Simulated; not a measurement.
**LiBe: from a guess to a relaxed structure**

The task: take a trial cell of LiBe to zero force and stress.

Program: an electronic-structure code. Level of theory: DFT PBE, scalar-relativistic, plane waves, PAW. These are calculated values, not measurements.

## (1) The structure to begin with

It takes space group P-3m1 (No. 164, trigonal). The conventional cell has a = 2.486 Å, b = 2.486 Å, c = 7.234 Å, α = 90.00°, β = 90.00°, γ = 120.00°. Around Li (site symmetry 3m) lie 3 Be at 2.31 Å and 6 Li at 2.49 Å. Be (site symmetry 3m) has 3 Be at 1.98 Å as nearest neighbours.

Structure file:

```cif
data_structure
_symmetry_space_group_name_H-M 'P-3m1'
_symmetry_Int_Tables_number 164
_cell_length_a 2.4857
_cell_length_b 2.4857
_cell_length_c 7.2345
_cell_angle_alpha 90.000
_cell_angle_beta 90.000
_cell_angle_gamma 120.000
_cell_volume 38.71
loop_
_atom_site_label
_atom_site_type_symbol
_atom_site_symmetry_multiplicity
_atom_site_Wyckoff_symbol
_atom_site_fract_x
_atom_site_fract_y
_atom_site_fract_z
_atom_site_occupancy
Li1 Li 2 d 0.33333 0.66667 0.84437 1
Be1 Be 2 d 0.33333 0.66667 0.40551 1
```

A structure generator made this guess: close-packed layers stacked ABAB|A (P-3m1, No. 164). Its size is a rough estimate.

## (2) The guess as it stands, on a coarse mesh

input.yaml reads:

```yaml
crystal:
  lattice:
    - [2.48569119, 0.0, 0.0]
    - [-1.24284559, 2.15267172, 0.0]
    - [0.0, 0.0, 7.23449536]
  atoms:
    - { symbol: Li, position: [0.33333333, 0.66666667, 0.84437083] }
    - { symbol: Li, position: [0.66666667, 0.33333333, 0.15562917] }
    - { symbol: Be, position: [0.33333333, 0.66666667, 0.40551309] }
    - { symbol: Be, position: [0.66666667, 0.33333333, 0.59448691] }
basis:
  ecutwfc: 420
kpoints:
  mp_grid: { grid: [6, 6, 4] }
hamiltonian:
  xc: pbe
scf:
  occupations: { method: gaussian, width: 0.1 }
  lower_state_search: "off"
output:
  forces: true
  stress: true
  eigenvalues: true
```

Started as:

```sh
> dft run input.yaml --threads 1 --pin off --max-ram 2048MiB --backend cpu --events-out ev --progress --plain --runs-dir out
```

The log of the run, cut to the lines that bear on the results:

```text
[...]
SCF converged after 7 iterations
Free energy (F): -593.018743 eV
[...]
E sigma→0 (E₀):  -593.012018 eV
Entropy (-TS):   -0.013450 eV (-3.362 meV/atom)
Fermi energy:    4.859899 eV
[...]
--- Forces (eV/Å), atoms counted from 1 ---
  atom   1  Li     0.00000000     0.00000000     0.72824227
  atom   2  Li    -0.00000000    -0.00000000    -0.72824227
  atom   3  Be    -0.00000000    -0.00000000    -1.26051425
  atom   4  Be     0.00000000     0.00000000     1.26051425
[...]
--- Stress (GPa, compression-positive) ---
        7.292500      -0.000000       0.000000
       -0.000000       7.292500       0.000000
        0.000000       0.000000      32.597127
  P = ⅓ Tr σ = 15.7274 GPa (157.274 kbar)
--- Band table (eV; the first three rows and the last of 24) ---
  k-point 0: bands = ["-40.5506", "-40.5073", "-4.1288", "-0.3352", "1.5922", "4.3706", "10.4311", "17.3765", "17.3765"]
[...]
```

Wall time 1.2 s (1 thread of Arm Neoverse N1, shared host); peak memory 0.26 GiB.

Read-out: pressure 15.7 GPa, largest force 1.26 eV/Å, gap on this mesh none (metal). A guess like this is first relaxed loosely on the coarse mesh.

## (3) Coarse relaxation

Edit input.yaml of step 2 so:

```diff
@@ -23 +23,6 @@
   eigenvalues: true
+relax:
+  adjacent_minimum: "off"
+  f_tol: 0.04
+  max_steps: 70
+  cell: { stress_tol: 0.4 }
```

Started as:

```sh
> dft run input.yaml --threads 1 --pin off --max-ram 2048MiB --backend cpu --events-out ev --progress --plain --runs-dir out
```

The log of the run:

```text
Warning: RAYON_NUM_THREADS=1 ignored (pool sized by the plan → 1); use --threads N
Engine: dft, aarch64-unknown-linux-gnu
Pseudopotentials: kind: paw
Pseudopotential: Li, paw, valence charge 3, recommended cutoff 420 eV (normal), Li.paw
Pseudopotential: Be, paw, valence charge 2, recommended cutoff 420 eV (normal), Be.paw
Functional definition: PBE
  parameter kappa = 0.804
  parameter beta = 0.06672455060314922
  exchange = pbe_x(kappa = kappa, mu = beta*pi^2/3)
  correlation = pbe_c(beta = beta)
Crystal: 4 atoms, lattice volume = 38.711 Å³
Basis set: ecut = 420 eV, 739 PW (Γ), exchange–correlation on 36×36×100 points (8 copies of the dense FFT grid, shifted against one another)
Bands: 9, of which v1, the nominal top of the filled ones, is band 5 counted from 1 (4 counted from 0)
Symmetry: 12 space group operations
Space group: P-3m1 (ITA 164), of the structure as read, at distance tolerance 3.4e-5 Å
k-points: 24 of 144
Non-local potential: Li, projectors of the file, l = 0: 3, l = 1: 2, l = 2: 1
Non-local potential: Be, projectors of the file, l = 0: 2, l = 1: 2, l = 2: 1
PAW form: soft (Blöchl's): semilocal exchange-correlation on the pseudo side does not see the compensation charge
PAW one-centre angular grid: Li, 110 points (default); XC on 64 Gauss nodes
PAW one-centre angular grid: Be, 110 points (default); XC on 64 Gauss nodes
Initial density: superposition of atomic densities (neutral atoms: chi_scale 0, normalization atom), corrected by the library's trained network
Initial wavefunctions: pseudopotential atomic-orbital guess
Functional: x = pbe(κ = 0.804, μ = 0.2195149727645171), c = pbe(β = 0.06672455060314922)
SCF iter   1: F=—  HF=-593.029954 eV  |F-HF|=—  |Δ(HF+E_count)|=         —  Δρ=4.35e-3  dr2=7.62e-2  ethr=1.77e-3  ⟨swp⟩=5.1  Hψ=1518  notcnv=0
preconditioner: auto → none  [insulator: Δε(μ)=0.125 eV  Ē_g=7.774 eV  σ=0.100 eV  W_gap=0.62  n_scr=4 (ndim 8)  ℏωp=14.6 eV  f_vac=0.000  D(μ)=1.99/eV (n_scr^D=24)  ε∞_Penn≈4.5]
SCF iter   2: F=—  HF=-593.070788 eV  |F-HF|=—  |Δ(HF+E_count)|=   4.08e-2  Δρ=9.63e-3  dr2=4.00e-1  ethr=7.62e-4  ⟨swp⟩=1.9  Hψ=465  notcnv=0  recentre
SCF iter   3: F=—  HF=-593.018789 eV  |F-HF|=—  |Δ(HF+E_count)|=   5.20e-2  Δρ=8.69e-4  dr2=1.55e-3  ethr=7.62e-4  ⟨swp⟩=2.0  Hψ=352  notcnv=0
SCF iter   4: F=—  HF=-593.018727 eV  |F-HF|=—  |Δ(HF+E_count)|=   6.21e-5  Δρ=3.13e-4  dr2=9.10e-5  ethr=1.55e-5  ⟨swp⟩=1.0  Hψ=360  notcnv=0
SCF iter   5: F=—  HF=-593.018745 eV  |F-HF|=—  |Δ(HF+E_count)|=   1.75e-5  Δρ=6.04e-5  dr2=1.01e-5  ethr=9.10e-7  ⟨swp⟩=1.2  Hψ=225  notcnv=0
SCF iter   6: F=—  HF=-593.018743 eV  |F-HF|=—  |Δ(HF+E_count)|=   1.35e-6  Δρ=1.87e-5  dr2=6.74e-7  ethr=1.01e-7  ⟨swp⟩=1.0  Hψ=216  notcnv=0
SCF iter   7: F=-593.018743 eV  HF=-593.018743 eV  |F-HF|=1.86e-8  |Δ(HF+E_count)|=   8.34e-8  Δρ=2.90e-6  dr2=2.16e-8  ethr=1.00e-9  ⟨swp⟩=3.5  Hψ=580  notcnv=0
SCF 1 converged in 7 iterations: F = -593.018743 eV  dr2 = 2.16e-8
relax step   1: F+E_penalty+E_count = -593.01874320 eV  Δ(F+E_penalty+E_count) = +0.000e0 eV  max|allowed force component| = 1.261e0 eV/Å  Δτ_max = 0.0000 Å  P = +15.727 GPa  Ω = 38.711 Å³  (7 SCF iters, dr2 threshold 1.00e-7 eV, accepted)
Crystal: 4 atoms, lattice volume = 40.844 Å³
Basis set: ecut = 420 eV, 787 PW (Γ), exchange–correlation on 36×36×100 points (8 copies of the dense FFT grid, shifted against one another)
Initial density: handed on by an earlier stage of this run
Initial wavefunctions: those handed on with the density
iter 1 solved again at ethr=2.37e-3 eV; its pass at ethr=3.10e-3 eV (dr2=2.37e-1 eV) is discarded
SCF iter   1: F=—  HF=-593.483187 eV  |F-HF|=—  |Δ(HF+E_count)|=         —  Δρ=7.84e-3  dr2=2.37e-1  ethr=2.37e-3  ⟨swp⟩=1.0  Hψ=1823  notcnv=0
preconditioner: auto → none  [metal: Δε(μ)=0.014 eV  Ē_g=7.498 eV  σ=0.100 eV  W_gap=0.08  n_scr=4 (ndim 8)  ℏωp=14.2 eV  f_vac=0.000  D(μ)=2.38/eV (n_scr^D=24)]
SCF iter   2: F=—  HF=-593.635719 eV  |F-HF|=—  |Δ(HF+E_count)|=   1.53e-1  Δρ=1.62e-2  dr2=1.33e0  ethr=2.37e-3  ⟨swp⟩=2.4  Hψ=371  notcnv=0  recentre
SCF iter   3: F=—  HF=-593.451345 eV  |F-HF|=—  |Δ(HF+E_count)|=   1.84e-1  Δρ=1.69e-3  dr2=1.14e-3  ethr=2.37e-3  ⟨swp⟩=2.0  Hψ=447  notcnv=0
SCF iter   4: F=—  HF=-593.451099 eV  |F-HF|=—  |Δ(HF+E_count)|=   2.46e-4  Δρ=8.28e-4  dr2=2.54e-4  ethr=1.14e-5  ⟨swp⟩=1.1  Hψ=276  notcnv=0
SCF iter   5: F=—  HF=-593.451228 eV  |F-HF|=—  |Δ(HF+E_count)|=   1.28e-4  Δρ=1.40e-4  dr2=2.28e-5  ethr=2.54e-6  ⟨swp⟩=1.7  Hψ=266  notcnv=0
SCF iter   6: F=—  HF=-593.451223 eV  |F-HF|=—  |Δ(HF+E_count)|=   5.22e-6  Δρ=3.40e-5  dr2=7.16e-7  ethr=2.28e-7  ⟨swp⟩=1.2  Hψ=228  notcnv=0
SCF iter   7: F=-593.451222 eV  HF=-593.451222 eV  |F-HF|=1.81e-8  |Δ(HF+E_count)|=   1.29e-7  Δρ=5.05e-6  dr2=2.68e-8  ethr=4.00e-9  ⟨swp⟩=3.9  Hψ=709  notcnv=0
SCF 2 converged in 7 iterations: F = -593.451222 eV  dr2 = 2.68e-8
relax step   2: F+E_penalty+E_count = -593.45122237 eV  Δ(F+E_penalty+E_count) = -4.325e-1 eV  max|allowed force component| = 8.126e-1 eV/Å  Δτ_max = 0.0444 Å  P = +8.684 GPa  Ω = 40.844 Å³  energy of the carried Pulay correction = -2.264e-4 eV  (7 SCF iters, dr2 threshold 4.00e-7 eV, accepted)
Crystal: 4 atoms, lattice volume = 42.135 Å³
Basis set: ecut = 420 eV, 789 PW (Γ), exchange–correlation on 36×36×100 points (8 copies of the dense FFT grid, shifted against one another)
iter 1 solved again at ethr=9.84e-4 eV; its pass at ethr=3.10e-3 eV (dr2=9.84e-2 eV) is discarded
SCF iter   1: F=—  HF=-593.745646 eV  |F-HF|=—  |Δ(HF+E_count)|=         —  Δρ=6.14e-3  dr2=9.84e-2  ethr=9.84e-4  ⟨swp⟩=1.0  Hψ=1831  notcnv=0
preconditioner: auto → none  [metal: Δε(μ)=0.083 eV  Ē_g=7.386 eV  σ=0.100 eV  W_gap=0.39  n_scr=4 (ndim 8)  ℏωp=14.0 eV  f_vac=0.000  D(μ)=1.58/eV (n_scr^D=6)]
SCF iter   2: F=—  HF=-593.793684 eV  |F-HF|=—  |Δ(HF+E_count)|=   4.80e-2  Δρ=8.86e-3  dr2=4.50e-1  ethr=9.84e-4  ⟨swp⟩=2.2  Hψ=368  notcnv=0  recentre
SCF iter   3: F=—  HF=-593.730353 eV  |F-HF|=—  |Δ(HF+E_count)|=   6.33e-2  Δρ=2.18e-3  dr2=6.23e-3  ethr=9.84e-4  ⟨swp⟩=2.0  Hψ=456  notcnv=0
SCF iter   4: F=—  HF=-593.729156 eV  |F-HF|=—  |Δ(HF+E_count)|=   1.20e-3  Δρ=5.52e-4  dr2=9.57e-5  ethr=6.23e-5  ⟨swp⟩=1.5  Hψ=240  notcnv=0
SCF iter   5: F=—  HF=-593.729279 eV  |F-HF|=—  |Δ(HF+E_count)|=   1.24e-4  Δρ=5.74e-5  dr2=4.29e-6  ethr=9.57e-7  ⟨swp⟩=1.6  Hψ=259  notcnv=0
SCF iter   6: F=-593.729278 eV  HF=-593.729278 eV  |F-HF|=8.33e-9  |Δ(HF+E_count)|=   6.96e-7  Δρ=1.41e-5  dr2=4.98e-8  ethr=4.00e-9  ⟨swp⟩=5.0  Hψ=1082  notcnv=0
SCF 3 converged in 6 iterations: F = -593.729278 eV  dr2 = 4.98e-8
relax step   3: F+E_penalty+E_count = -593.72927850 eV  Δ(F+E_penalty+E_count) = -2.781e-1 eV  max|allowed force component| = 2.483e-1 eV/Å  Δτ_max = 0.0332 Å  P = +4.580 GPa  Ω = 42.135 Å³  energy of the carried Pulay correction = -3.577e-4 eV  (6 SCF iters, dr2 threshold 4.00e-7 eV, accepted)
Crystal: 4 atoms, lattice volume = 43.557 Å³
Basis set: ecut = 420 eV, 837 PW (Γ), exchange–correlation on 36×36×100 points (8 copies of the dense FFT grid, shifted against one another)
iter 1 solved again at ethr=1.37e-4 eV; its pass at ethr=3.10e-3 eV (dr2=1.37e-2 eV) is discarded
SCF iter   1: F=—  HF=-593.842687 eV  |F-HF|=—  |Δ(HF+E_count)|=         —  Δρ=2.72e-3  dr2=1.37e-2  ethr=1.37e-4  ⟨swp⟩=1.0  Hψ=1859  notcnv=0
preconditioner: auto → none  [metal: Δε(μ)=0.067 eV  Ē_g=7.268 eV  σ=0.100 eV  W_gap=0.35  n_scr=4 (ndim 8)  ℏωp=13.8 eV  f_vac=0.000  D(μ)=2.10/eV (n_scr^D=12)]
SCF iter   2: F=—  HF=-593.844910 eV  |F-HF|=—  |Δ(HF+E_count)|=   2.22e-3  Δρ=2.80e-3  dr2=4.35e-2  ethr=1.37e-4  ⟨swp⟩=2.2  Hψ=318  notcnv=0  recentre
SCF iter   3: F=—  HF=-593.840241 eV  |F-HF|=—  |Δ(HF+E_count)|=   4.67e-3  Δρ=1.42e-3  dr2=4.68e-3  ethr=1.37e-4  ⟨swp⟩=1.3  Hψ=392  notcnv=0
SCF iter   4: F=—  HF=-593.839396 eV  |F-HF|=—  |Δ(HF+E_count)|=   8.45e-4  Δρ=4.63e-4  dr2=8.17e-5  ethr=4.68e-5  ⟨swp⟩=1.0  Hψ=217  notcnv=0
SCF iter   5: F=—  HF=-593.839446 eV  |F-HF|=—  |Δ(HF+E_count)|=   5.03e-5  Δρ=6.36e-5  dr2=1.55e-5  ethr=8.17e-7  ⟨swp⟩=2.0  Hψ=290  notcnv=0
SCF iter   6: F=-593.839444 eV  HF=-593.839444 eV  |F-HF|=4.52e-8  |Δ(HF+E_count)|=   2.05e-6  Δρ=1.61e-5  dr2=1.24e-7  ethr=4.00e-9  ⟨swp⟩=3.1  Hψ=798  notcnv=0
SCF 4 converged in 6 iterations: F = -593.839444 eV  dr2 = 1.24e-7
relax step   4: F+E_penalty+E_count = -593.83944423 eV  Δ(F+E_penalty+E_count) = -1.102e-1 eV  max|allowed force component| = 6.788e-2 eV/Å  Δτ_max = 0.0071 Å  P = +1.975 GPa  Ω = 43.557 Å³  energy of the carried Pulay correction = -4.975e-4 eV  (6 SCF iters, dr2 threshold 4.00e-7 eV, accepted)
Crystal: 4 atoms, lattice volume = 44.688 Å³
Basis set: ecut = 420 eV, 839 PW (Γ), exchange–correlation on 36×36×100 points (8 copies of the dense FFT grid, shifted against one another)
iter 1 solved again at ethr=2.36e-4 eV; its pass at ethr=3.10e-3 eV (dr2=2.36e-2 eV) is discarded
SCF iter   1: F=—  HF=-593.875140 eV  |F-HF|=—  |Δ(HF+E_count)|=         —  Δρ=2.10e-3  dr2=2.37e-2  ethr=2.36e-4  ⟨swp⟩=1.0  Hψ=1911  notcnv=0
preconditioner: auto → none  [insulator: Δε(μ)=0.175 eV  Ē_g=7.137 eV  σ=0.100 eV  W_gap=0.78  n_scr=4 (ndim 8)  ℏωp=13.6 eV  f_vac=0.000  D(μ)=0.80/eV (n_scr^D=4)  ε∞_Penn≈4.6]
SCF iter   2: F=—  HF=-593.914611 eV  |F-HF|=—  |Δ(HF+E_count)|=   3.95e-2  Δρ=1.13e-2  dr2=8.06e-1  ethr=2.36e-4  ⟨swp⟩=2.0  Hψ=344  notcnv=0  recentre
SCF iter   3: F=—  HF=-593.873012 eV  |F-HF|=—  |Δ(HF+E_count)|=   4.16e-2  Δρ=1.34e-3  dr2=8.70e-3  ethr=2.36e-4  ⟨swp⟩=1.7  Hψ=406  notcnv=0
SCF iter   4: F=—  HF=-593.871976 eV  |F-HF|=—  |Δ(HF+E_count)|=   1.04e-3  Δρ=5.00e-4  dr2=1.86e-4  ethr=8.70e-5  ⟨swp⟩=1.0  Hψ=256  notcnv=0
SCF iter   5: F=—  HF=-593.872314 eV  |F-HF|=—  |Δ(HF+E_count)|=   3.39e-4  Δρ=8.10e-4  dr2=4.17e-3  ethr=1.86e-6  ⟨swp⟩=2.1  Hψ=277  notcnv=0
SCF iter   6: F=—  HF=-593.871980 eV  |F-HF|=—  |Δ(HF+E_count)|=   3.34e-4  Δρ=2.27e-4  dr2=3.09e-4  ethr=1.86e-6  ⟨swp⟩=1.6  Hψ=241  notcnv=0
SCF iter   7: F=—  HF=-593.871956 eV  |F-HF|=—  |Δ(HF+E_count)|=   2.38e-5  Δρ=1.06e-4  dr2=6.19e-5  ethr=1.86e-6  ⟨swp⟩=1.0  Hψ=216  notcnv=0
SCF iter   8: F=—  HF=-593.871953 eV  |F-HF|=—  |Δ(HF+E_count)|=   3.47e-6  Δρ=6.54e-5  dr2=2.51e-5  ethr=6.19e-7  ⟨swp⟩=1.0  Hψ=216  notcnv=0
SCF iter   9: F=—  HF=-593.871951 eV  |F-HF|=—  |Δ(HF+E_count)|=   2.16e-6  Δρ=2.14e-5  dr2=2.67e-6  ethr=2.51e-7  ⟨swp⟩=1.0  Hψ=216  notcnv=0
SCF iter  10: F=-593.871950 eV  HF=-593.871950 eV  |F-HF|=1.05e-8  |Δ(HF+E_count)|=   2.54e-7  Δρ=1.54e-6  dr2=1.15e-8  ethr=4.00e-9  ⟨swp⟩=2.5  Hψ=674  notcnv=0
SCF 5 converged in 10 iterations: F = -593.871950 eV  dr2 = 1.15e-8
relax step   5: F+E_penalty+E_count = -593.87195046 eV  Δ(F+E_penalty+E_count) = -3.251e-2 eV  max|allowed force component| = 2.100e-2 eV/Å  Δτ_max = 0.0075 Å  P = +0.437 GPa  Ω = 44.688 Å³  energy of the carried Pulay correction = -6.053e-4 eV  (10 SCF iters, dr2 threshold 4.00e-7 eV, accepted)
Crystal: 4 atoms, lattice volume = 45.088 Å³
iter 1 solved again at ethr=1.13e-6 eV; its pass at ethr=3.10e-3 eV (dr2=1.13e-4 eV) is discarded
SCF iter   1: F=—  HF=-593.873198 eV  |F-HF|=—  |Δ(HF+E_count)|=         —  Δρ=3.45e-4  dr2=1.18e-4  ethr=1.13e-6  ⟨swp⟩=2.0  Hψ=1801  notcnv=0
preconditioner: auto → none  [insulator: Δε(μ)=0.166 eV  Ē_g=7.072 eV  σ=0.100 eV  W_gap=0.76  n_scr=4 (ndim 8)  ℏωp=13.5 eV  f_vac=0.000  D(μ)=1.00/eV (n_scr^D=4)  ε∞_Penn≈4.7]
SCF iter   2: F=—  HF=-593.873281 eV  |F-HF|=—  |Δ(HF+E_count)|=   8.28e-5  Δρ=5.48e-4  dr2=1.63e-3  ethr=1.13e-6  ⟨swp⟩=1.8  Hψ=255  notcnv=0
SCF iter   3: F=—  HF=-593.873157 eV  |F-HF|=—  |Δ(HF+E_count)|=   1.24e-4  Δρ=1.85e-4  dr2=1.29e-4  ethr=1.13e-6  ⟨swp⟩=1.8  Hψ=251  notcnv=0
SCF iter   4: F=—  HF=-593.873144 eV  |F-HF|=—  |Δ(HF+E_count)|=   1.31e-5  Δρ=3.69e-5  dr2=4.64e-6  ethr=1.13e-6  ⟨swp⟩=1.0  Hψ=216  notcnv=0
SCF iter   5: F=-593.873144 eV  HF=-593.873144 eV  |F-HF|=3.99e-8  |Δ(HF+E_count)|=   4.30e-7  Δρ=6.92e-6  dr2=5.63e-8  ethr=4.00e-9  ⟨swp⟩=3.0  Hψ=755  notcnv=0
SCF 6 converged in 5 iterations: F = -593.873144 eV  dr2 = 5.63e-8
relax step   6: F+E_penalty+E_count = -593.87314360 eV  Δ(F+E_penalty+E_count) = -1.193e-3 eV  max|allowed force component| = 7.748e-3 eV/Å  Δτ_max = 0.0011 Å  P = -0.079 GPa  Ω = 45.088 Å³  energy of the carried Pulay correction = -6.428e-4 eV  (5 SCF iters, dr2 threshold 4.00e-7 eV, accepted)
Basis set: ecut = 420 eV, 839 PW (Γ), exchange–correlation on 36×36×120 points (8 copies of the dense FFT grid, shifted against one another)
Initial wavefunctions: pseudopotential atomic-orbital guess (no wavefunctions were taken with the density)
iter 1 solved again at ethr=1.52e-7 eV; its pass at ethr=3.10e-3 eV (dr2=1.52e-5 eV) is discarded
SCF iter   1: F=—  HF=-593.876091 eV  |F-HF|=—  |Δ(HF+E_count)|=         —  Δρ=5.92e-4  dr2=5.65e-6  ethr=1.52e-7  ⟨swp⟩=2.3  Hψ=1981  notcnv=0
preconditioner: auto → none  [insulator: Δε(μ)=0.165 eV  Ē_g=7.070 eV  σ=0.100 eV  W_gap=0.75  n_scr=4 (ndim 8)  ℏωp=13.5 eV  f_vac=0.000  D(μ)=1.02/eV (n_scr^D=4)  ε∞_Penn≈4.7]
SCF iter   2: F=—  HF=-593.876548 eV  |F-HF|=—  |Δ(HF+E_count)|=   4.57e-4  Δρ=2.96e-4  dr2=1.67e-6  ethr=5.65e-8  ⟨swp⟩=2.5  Hψ=332  notcnv=0
SCF iter   3: F=—  HF=-593.876698 eV  |F-HF|=—  |Δ(HF+E_count)|=   1.50e-4  Δρ=8.14e-5  dr2=3.88e-5  ethr=1.67e-8  ⟨swp⟩=2.0  Hψ=342  notcnv=0  recentre
SCF iter   4: F=—  HF=-593.876695 eV  |F-HF|=—  |Δ(HF+E_count)|=   2.95e-6  Δρ=2.23e-5  dr2=1.99e-7  ethr=1.67e-8  ⟨swp⟩=2.0  Hψ=255  notcnv=0
SCF iter   5: F=—  HF=-593.876696 eV  |F-HF|=—  |Δ(HF+E_count)|=   7.02e-7  Δρ=3.70e-6  dr2=9.13e-9  ethr=1.99e-9  ⟨swp⟩=1.7  Hψ=244  notcnv=0
SCF iter   6: F=-593.876696 eV  HF=-593.876696 eV  |F-HF|=7.98e-10  |Δ(HF+E_count)|=   1.27e-8  Δρ=1.35e-6  dr2=2.34e-9  ethr=2.56e-11  ⟨swp⟩=3.9  Hψ=603  notcnv=0
SCF 7 converged in 6 iterations: F = -593.876696 eV  dr2 = 2.34e-9
relax step   7: F+E_penalty+E_count = -593.87669580 eV  Δ(F+E_penalty+E_count) = -3.552e-3 eV  max|allowed force component| = 6.942e-3 eV/Å  Δτ_max = 0.0000 Å  P = +0.003 GPa  Ω = 45.088 Å³  stress off target by 1.61e-1 GPa  SCF on the basis re-selected at this cell (its energy is not comparable with the rows above)  (6 SCF iters)
basis re-selected at this cell: Δ(F+E_penalty+E_count) = -3.552e-3 eV, ΔP = +0.082 GPa vs the last step (what re-selecting the basis moved, of the pressure what is left beyond the Pulay correction that the steps carried, after the strain that the cell walked since its last selection, with what the two solves' SCF thresholds leave and, on support functions, any second-order correction that the steps lacked; it is no measure of the basis error at this ecutwfc). The dense FFT grid was sized anew with the basis: this SCF ran on 18×18×60 points, the steps before it on 18×18×50, so part of this shift can come from that change (see relax.cell in the input reference). This SCF's stress stands 1.61e-1 GPa from its target on what of the cell is left free (relax.cell.stress_tol is 4.00e-1 GPa) and its largest allowed force component is 6.94e-3 eV/Å (relax.f_tol is 4.00e-2 eV/Å): within both
SCF converged after 6 iterations
Free energy (F): -593.876696 eV
Harris-Foulkes:  -593.876696 eV  (|F-HF|=7.98e-10)
Internal energy: -593.871580 eV  (E = F + TS)
E sigma→0 (E₀):  -593.874138 eV
Entropy (-TS):   -0.005116 eV (-1.279 meV/atom)
Fermi energy:    4.190222 eV
--- Per-component energies (eV) ---
  E_band       = -161.397371
  E_kinetic    = 82.832146
  E_local      = -236.790087  (includes V_loc(G=0)·N_el)
  E_nonlocal   = -57.573645
  E_hartree    = 72.518819
  E_xc         = -59.235982
  E_vxc        = -66.991021  (∫ρ·V_xc dr)
  E_paw        = -161.027919  (= ΣΔE_a)
  E_vpaw       = -27.912502  (= ΣTr[D̂ρ^β])
  E_aug_tail   = 0.000004  (compensation charges beyond the density's cutoff)
  E_ewald      = -234.594915
  E_smearing   = -0.005116  (= −TS)
  E_closure    = -0.000000  (closes the sum)
  Σ components = -593.876696   (vs F -593.876696, Δ=0.00e0)
--- Forces (eV/Å), atoms counted from 1 ---
  atom   1  Li     0.00000000     0.00000000    -0.00243476
  atom   2  Li    -0.00000000    -0.00000000     0.00243476
  atom   3  Be    -0.00000000    -0.00000000     0.00694248
  atom   4  Be     0.00000000     0.00000000    -0.00694248
  max |Σ_I F_I| component: 2.31e-17 eV/Å
--- Stress (GPa, compression-positive) ---
        0.084990      -0.000000      -0.000000
       -0.000000       0.084990       0.000000
       -0.000000       0.000000      -0.161341
  P = ⅓ Tr σ = 0.0029 GPa (0.029 kbar)
--- Band table (eV; the first three rows and the last of 24) ---
  k-point 0: bands = ["-42.0278", "-42.0111", "-4.4991", "-1.4610", "0.2677", "1.9482", "6.6669", "12.5305", "12.6079"]
  k-point 1: bands = ["-42.0277", "-42.0111", "-4.4984", "-1.4974", "0.4859", "1.6449", "7.2188", "10.4390", "14.8613"]
  k-point 2: bands = ["-42.0278", "-42.0111", "-4.4978", "-1.5308", "0.9712", "1.0841", "8.4585", "8.7339", "16.5537"]
  k-point 23: bands = ["-41.8798", "-41.8798", "3.5310", "4.0824", "4.0824", "6.1739", "6.8183", "6.8183", "9.0626"]
--- Relaxed structure (6 steps of the walk, 6 accepted, 1 SCFs on fresh bases) ---
  F+E_penalty+E_count = -593.87669580 eV   max|allowed force component| = 6.942e-3 eV/Å   (the final SCF, on the basis selected at the relaxed cell)
  cell:  # Å, volume = 45.0880 Å³
    - [2.451036548414907, -2.8465051790161054e-9, -3.930589523116382e-26]
    - [-1.2255182717423074, 2.1226599179546892, 1.965293768972979e-26]
    - [-1.1439809116439474e-25, -4.420848221049488e-32, 8.666232165472609]
  atoms:
    - { symbol: Li, position: [0.33333333333333337, 0.6666666666666666, 0.8523111654481547] }
    - { symbol: Li, position: [0.6666666666666667, 0.33333333333333337, 0.1476888345518454] }
    - { symbol: Be, position: [0.33333333333333337, 0.6666666666666666, 0.3979453480860678] }
    - { symbol: Be, position: [0.6666666666666667, 0.33333333333333337, 0.6020546519139324] }
```

Run time: 9.8 s. Hardware: 1 thread of Arm Neoverse N1, shared host; peak memory 0.29 GiB.

Step by step:

| step | energy from step 1 (eV/cell) | largest force component (eV/Å) | pressure (GPa) | volume (Å³) |
| --- | --- | --- | --- | --- |
| 1 | 0.0000 | 1.2605 | 15.73 | 38.71 |
| 2 | -0.4325 | 0.8126 | 8.68 | 40.84 |
| 3 | -0.7105 | 0.2483 | 4.58 | 42.14 |
| 4 | -0.8207 | 0.0679 | 1.98 | 43.56 |
| 5 | -0.8532 | 0.0210 | 0.44 | 44.69 |
| 6 | -0.8544 | 0.0077 | -0.08 | 45.09 |
| 7 | -0.8580 | 0.0069 | 0.00 | 45.09 |

Step 1 is the start. Step 7 repeats the geometry before it on a plane-wave basis chosen anew for that cell, so its energy need not be comparable with the rows above.

|  | before | after | change |
| --- | --- | --- | --- |
| a (Å) | 2.486 | 2.451 | -1.4 % |
| b (Å) | 2.486 | 2.451 | -1.4 % |
| c (Å) | 7.234 | 8.666 | +19.8 % |
| volume (Å³/atom) | 9.68 | 11.27 | +16.5 % |
| shortest distance (Å) | 1.982 | 2.265 | +14.3 % |
| space group (0.01 Å) | P-3m1 | P-3m1 | same |

The run keeps the 12 symmetry operations of the start, so it could not have lowered the symmetry.

(Continued in part 2 of 2.)
